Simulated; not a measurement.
**CHClInNO (SMILES O=C=[N][InH][Cl]) at HSE06/def2-SVP (core potential)**

Aim: the vertical singlet–triplet gap of CHClInNO at HSE06/def2-SVP (core potential), from 2 runs. 

The calculation is run with an electronic-structure code.

147 further runs of the same task are left out: 6 that didn't finish, 141 set aside as unsound or not needed. Runs told in other sessions of the task aren't counted.

### Step 1. The structure to begin with

CHClInNO: 6 atoms, total charge 0, spin state singlet. As SMILES, `O=C=[N][InH][Cl]`. The shape is that of a PBE0-D4/def2-TZVP optimisation. This is one conformer, not always the lowest.

Bond lengths: O1–C2 1.166 Å, C2–N3 1.205 Å, N3–In4 2.019 Å, In4–Cl5 2.315 Å, In4–H6 1.687 Å. Angles: O1–C2–N3 176.3°, C2–N3–In4 136.4°, N3–In4–Cl5 111.3°, N3–In4–H6 123.4°, Cl5–In4–H6 125.3°.

### Step 2. The energy at HSE06/def2-SVP (core potential)

run.yaml

```yaml
crystal:
  periodic: [false, false, false]
  atoms:
    - {symbol: O, position_ang: [1.628000, -2.320400, 0.058100]}
    - {symbol: C, position_ang: [0.896600, -1.470900, 0.379300]}
    - {symbol: "N", position_ang: [0.136700, -0.626900, 0.782100]}
    - {symbol: In, position_ang: [-0.744200, 1.027900, 0.031300]}
    - {symbol: Cl, position_ang: [-0.127000, 1.382000, -2.172000]}
    - {symbol: H, position_ang: [-1.790100, 2.008300, 0.921200]}
basis:
  gaussian:
    orbitals: def2-SVP
total_charge: 0
hamiltonian:
  xc: {name: HSE06}
accuracy: high
output: {orbitals: {seedname: orbitals}}
```

Run with:

```bash
$ dft run run.yaml --threads 1 --pin off --max-ram 3480MiB --events-out events.jsonl --progress --plain --runs-dir runs
```

Output:

```text
Warning: RAYON_NUM_THREADS=1 ignored (pool sized by the plan → 1); use --threads N
Functional definition: HSE06
  name "HSE06"
  parameter a = 0.25
  parameter omega = 0.11/bohr
  exchange = pbe_x - a*pbe_x_sr(omega) + a*exact_x_sr(omega)
  correlation = pbe_c
2019 factors; integrals over basis functions are off by at most 7.1e-9 eV
106 factors; integrals over basis functions are off by at most 1.5e-9 eV
mean field evaluation 1: about -22265.5500 eV, gradient 5.2e1 eV
mean field evaluation 2: about -22250.5735 eV, gradient 9.2e1 eV
mean field evaluation 4: about -22271.0578 eV, gradient 4.6e0 eV
mean field evaluation 8: about -22271.2858 eV, gradient 7.6e-1 eV
mean field evaluation 16: about -22271.2872 eV, gradient 8.5e-5 eV
mean field -22271.28717318 eV, -818.4547075935 hartree, gradient 1.1e-8 eV, S^2 0.000000; 0 other end points of the search recorded, 0 dependent functions left out
reference -22271.28717714 eV, -818.4547077394 hartree; 30, 30 occupied and 61, 61 virtual orbitals, 2019 factors
Total energy: -22271.28717714 eV, -818.4547077394 hartree
```

Wall time 12 s (1 thread of Arm Neoverse V1, shared host); peak memory 0.34 GiB.

### Step 3. The triplet, same level

in.yaml

```yaml
crystal:
  periodic: [false, false, false]
  atoms:
    - {symbol: O, position_ang: [1.628000, -2.320400, 0.058100]}
    - {symbol: C, position_ang: [0.896600, -1.470900, 0.379300]}
    - {symbol: N, position_ang: [0.136700, -0.626900, 0.782100]}
    - {symbol: In, position_ang: [-0.744200, 1.027900, 0.031300]}
    - {symbol: Cl, position_ang: [-0.127000, 1.382000, -2.172000]}
    - {symbol: H, position_ang: [-1.790100, 2.008300, 0.921200]}
basis:
  gaussian: {orbitals: def2-SVP}
magnetization: {spin_polarized: true, initial_magnetization: 2}
hamiltonian: {xc: hse06}
accuracy: high
output: {orbitals: {seedname: orbitals}}
```

Run with:

```bash
$ dft run in.yaml --threads 1 --pin off --max-ram 3480MiB --events-out events.jsonl --progress --plain --runs-dir runs
```

Output:

```text
Warning: RAYON_NUM_THREADS=1 ignored (pool sized by the plan → 1); use --threads N
Functional definition: HSE06
  name "HSE06"
  parameter a = 0.25
  parameter omega = 0.11/bohr
  exchange = pbe_x - a*pbe_x_sr(omega) + a*exact_x_sr(omega)
  correlation = pbe_c
2019 factors; integrals over basis functions are off by at most 7.1e-9 eV
106 factors; integrals over basis functions are off by at most 1.5e-9 eV
mean field evaluation 1: about -22256.9783 eV, gradient 4.0e1 eV
mean field evaluation 2: about -22188.2233 eV, gradient 1.0e2 eV
mean field evaluation 4: about -22262.5159 eV, gradient 2.0e1 eV
mean field evaluation 8: about -22265.6220 eV, gradient 2.2e0 eV
mean field evaluation 16: about -22265.8423 eV, gradient 1.6e-1 eV
mean field evaluation 32: about -22265.9370 eV, gradient 6.6e-1 eV
mean field evaluation 64: about -22265.9645 eV, gradient 3.0e-2 eV
mean field evaluation 96: about -22265.8529 eV, gradient 3.6e-1 eV
mean field evaluation 128: about -22265.7969 eV, gradient 7.3e-1 eV
mean field -22265.96505927 eV, -818.2591235150 hartree, gradient 2.6e-8 eV, S^2 2.012132; 10 other end points of the search recorded, 0 dependent functions left out
reference -22265.96506342 eV, -818.2591236675 hartree; 31, 29 occupied and 60, 62 virtual orbitals, 2019 factors
Total energy: -22265.96506342 eV, -818.2591236675 hartree
```

Run time: 1.9 min. Hardware: 1 thread of Arm Neoverse V1, shared host; peak memory 0.72 GiB.

### Step 4. Results

Level: HSE06/def2-SVP (core potential).

```
                                        quantity          value
                           singlet: total energy  -818.45471 Eh
                            singlet: HOMO energy       -8.03 eV
                            singlet: LUMO energy       -2.31 eV
                          singlet: HOMO–LUMO gap        5.72 eV
                           triplet: total energy  -818.25912 Eh
     triplet: HOMO energy (highest over α and β)       -3.10 eV
                                   triplet: ⟨S²⟩          2.012
vertical energy of the triplet above the singlet       5.322 eV
```

What this shows: At this shape the triplet lies 5.32 eV (514 kJ/mol) above the singlet.
